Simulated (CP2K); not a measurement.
**CH5GaO2 (SMILES [CH3][Ga]([OH])[OH]): PM6**

Aim: the vertical singlet–triplet gap of CH5GaO2 at PM6, from 2 runs. 

The results are computed with CP2K 2026.2.

5 further runs of the same task are left out: 2 that didn't finish, 3 set aside as unsound or not needed.

## (1) Starting point

The species is CH5GaO2 (9 atoms), meant as a singlet with charge 0. As SMILES, `[CH3][Ga]([OH])[OH]`. The coordinates come from a PBE0-D4/def2-TZVP relaxation. This is one conformer, not always the lowest.

Bond lengths: C1–Ga2 1.941 Å, Ga2–O3 1.791 Å, Ga2–O4 1.791 Å, C1–H5 1.090 Å, C1–H6 1.091 Å, C1–H7 1.091 Å, O3–H8 0.959 Å, O4–H9 0.959 Å. Some angles: C1–Ga2–O3 121.3°, C1–Ga2–O4 121.2°, O3–Ga2–O4 117.5°, Ga2–C1–H5 110.5°, Ga2–C1–H6 109.9°, Ga2–C1–H7 110.2°, Ga2–O3–H8 115.4°, Ga2–O4–H9 115.3°, H5–C1–H6 108.9°, H5–C1–H7 109.4°.

## (2) A single-point energy at PM6

File gas.inp:

```
&GLOBAL
    PROJECT gas
    RUN_TYPE ENERGY
    PRINT_LEVEL MEDIUM
&END GLOBAL

&FORCE_EVAL
    METHOD Quickstep
    &DFT
        CHARGE 0
        MULTIPLICITY 1
        # Quickstep
        &QS
            METHOD PM6
            EPS_DEFAULT 1.0E-10
            &SE
                &COULOMB
                    CUTOFF [angstrom] 50
                    RC_RANGE [angstrom] 0
                &END COULOMB
                &EXCHANGE
                    CUTOFF [angstrom] 50
                    RC_RANGE [angstrom] 0
                &END EXCHANGE
            &END SE
        &END QS
        &POISSON
            PERIODIC NONE
            POISSON_SOLVER ANALYTIC
        &END POISSON
        # self-consistent field
        &SCF
            SCF_GUESS ATOMIC
            EPS_SCF 1.0E-06
            MAX_SCF 50
            &OT ON
                MINIMIZER CG
                PRECONDITIONER FULL_ALL
            &END OT
            &OUTER_SCF
                EPS_SCF 1.0E-06
                MAX_SCF 5
            &END OUTER_SCF
        &END SCF
        &PRINT
            &MOMENTS
                PERIODIC F
                REFERENCE COM
                MAX_MOMENT 1
            &END MOMENTS
            &MO_CUBES
                NLUMO 3
                NHOMO -1
                WRITE_CUBE F
            &END MO_CUBES
            &HIRSHFELD OFF
            &END HIRSHFELD
        &END PRINT
    &END DFT
    # structure
    &SUBSYS
        &CELL
            ABC [angstrom] 11.8 13.7 14.8
            PERIODIC NONE
        &END CELL
        &COORD
            C      0.139500     0.740600    -1.385600
            Ga    -0.022300    -0.180400     0.314900
            O      0.237900    -1.947500     0.443200
            O     -0.435700     0.706800     1.814800
            H      0.259800     0.024500    -2.197900
            H      1.005300     1.404900    -1.368100
            H     -0.746600     1.349900    -1.568800
            H      0.141200    -2.314500     1.323600
            H     -0.490700     0.169600     2.607000
        &END COORD
        &TOPOLOGY
            &CENTER_COORDINATES
            &END CENTER_COORDINATES
        &END TOPOLOGY
    &END SUBSYS
&END FORCE_EVAL
```

On the command line:

```
OMP_NUM_THREADS=1 cp2k.psmp -i gas.inp -o gas.out
```

The program printed:

```text
CP2K| version string:                                       CP2K version 2026.2
[...]
 GLOBAL| Method name                                                        CP2K
[...]
 GLOBAL| Run type                                                         ENERGY
[...]
                             - Atoms:                                          9
[...]
                             - Spherical basis functions:                     21
[...]
 Number of electrons:                                                         24
[...]
     1 OT CG       0.15E+00    0.0     0.43565710       -26.4546000995 -2.65E+01
[...]
    42 OT CG       0.94E-01    0.0     0.00000095       -30.6465198596 -2.50E-11
  *** SCF run converged in    42 steps ***
  Core-core repulsion energy [eV]:                           1276.28721704730742
  Core Hamiltonian energy [eV]:                             -1400.75299266876959
  Two-electron integral energy [eV]:                        -1418.93688028935480
  Electronic energy [eV]:                                   -2110.22143281344688
  Total energy [eV]:                                         -833.93421576613957
  Atomic reference energy [eV]:                               829.58615423879121
  Heat of formation [kcal/mol]:                              -100.26868877172616
[...]
 SE_DIPOLE| Moment [Debye]         -0.00865301       0.02789822      -0.12414880
 SE_DIPOLE| Derivative [a.u.]       0.00000000       0.00000000       0.00000000
 *** WARNING in qs_scf_post_se.F:140 :: Printing of MO cube files not ***
 *** implemented for Semi-Empirical method.                           ***
 ENERGY| Total FORCE_EVAL ( QS ) energy [hartree]            -30.646519859562819
[...]
```

Wall time 1.9 s (1 thread of Intel Xeon at 2.70GHz, shared host); peak memory 0.28 GiB.

## (3) The triplet

File molecule.inp:

```
&GLOBAL
  PROJECT molecule
  RUN_TYPE ENERGY
  PRINT_LEVEL MEDIUM
&END GLOBAL
&FORCE_EVAL
  METHOD QUICKSTEP
  &DFT
    MULTIPLICITY 3
    UKS T
    &QS
      METHOD PM6
      EPS_DEFAULT 1.0E-10
      &SE
        &COULOMB
          CUTOFF [angstrom] 50
          RC_RANGE [angstrom] 0
        &END COULOMB
        &EXCHANGE
          CUTOFF [angstrom] 50
          RC_RANGE [angstrom] 0
        &END EXCHANGE
      &END SE
    &END QS
    &POISSON
      PERIODIC NONE
      POISSON_SOLVER ANALYTIC
    &END POISSON
    ! SCF settings
    &SCF
      SCF_GUESS ATOMIC
      EPS_SCF 1.0E-06
      MAX_SCF 50
      &OT
        MINIMIZER CG
        PRECONDITIONER FULL_ALL
      &END OT
      &OUTER_SCF
        EPS_SCF 1.0E-06
        MAX_SCF 5
      &END OUTER_SCF
    &END SCF
    ! extra output
    &PRINT
      &MOMENTS
        PERIODIC F
        REFERENCE COM
        MAX_MOMENT 1
      &END MOMENTS
      &MO_CUBES
        NLUMO 3
        NHOMO -1
        WRITE_CUBE F
      &END MO_CUBES
      &HIRSHFELD OFF
      &END HIRSHFELD
    &END PRINT
  &END DFT
  &SUBSYS
    ! box in angstrom
    &CELL
      ABC 11.8 13.7 14.8
      PERIODIC NONE
    &END CELL
    &COORD
      C      0.139500     0.740600    -1.385600
      Ga    -0.022300    -0.180400     0.314900
      O      0.237900    -1.947500     0.443200
      O     -0.435700     0.706800     1.814800
      H      0.259800     0.024500    -2.197900
      H      1.005300     1.404900    -1.368100
      H     -0.746600     1.349900    -1.568800
      H      0.141200    -2.314500     1.323600
      H     -0.490700     0.169600     2.607000
    &END COORD
    &TOPOLOGY
      &CENTER_COORDINATES
      &END CENTER_COORDINATES
    &END TOPOLOGY
  &END SUBSYS
&END FORCE_EVAL
```

On the command line:

```
OMP_NUM_THREADS=1 cp2k.psmp molecule.inp > molecule.out
```

The program printed:

```text
CP2K| version string:                                       CP2K version 2026.2
[...]
 GLOBAL| Method name                                                        CP2K
[...]
 GLOBAL| Run type                                                         ENERGY
[...]
                             - Atoms:                                          9
[...]
                             - Spherical basis functions:                     21
[...]
 Number of electrons:                                                         13
[...]
     1 OT CG       0.15E+00    0.0     0.20509903       -26.4264881246 -2.64E+01
[...]
     3 OT CG       0.12E+01    0.0     0.00000064       -30.4968279663 -8.01E-10
  *** SCF run converged in     3 steps ***
  Core-core repulsion energy [eV]:                           1276.28721704730742
  Core Hamiltonian energy [eV]:                             -1367.51865240539792
  Two-electron integral energy [eV]:                        -1477.25891368178077
  Electronic energy [eV]:                                   -2106.14810924628819
  Total energy [eV]:                                         -829.86089219898099
  Atomic reference energy [eV]:                               829.58615423879121
  Heat of formation [kcal/mol]:                                -6.33560837416297
[...]
 SE_DIPOLE| Moment [Debye]         -0.57323924       3.94778908      -0.48800400
 SE_DIPOLE| Derivative [a.u.]       0.00000000       0.00000000       0.00000000
 *** WARNING in qs_scf_post_se.F:140 :: Printing of MO cube files not ***
 *** implemented for Semi-Empirical method.                           ***
 ENERGY| Total FORCE_EVAL ( QS ) energy [hartree]            -30.496827966323174
[...]
```

Run time: 2.9 s. Hardware: 1 thread of Intel Xeon at 2.70GHz, shared host; peak memory 0.28 GiB.

## (4) What came out

Level: PM6.

| quantity | value |
| --- | --- |
| singlet: total energy | -30.64652 Eh |
| singlet: dipole moment | 0.13 D |
| singlet: heat of formation | -100.3 kcal/mol |
| triplet: total energy | -30.49683 Eh |
| triplet: dipole moment | 4.02 D |
| triplet: heat of formation | -6.3 kcal/mol |
| vertical energy of the triplet above the singlet | 4.073 eV |

At this shape the triplet lies 4.07 eV (94 kcal/mol) above the singlet.
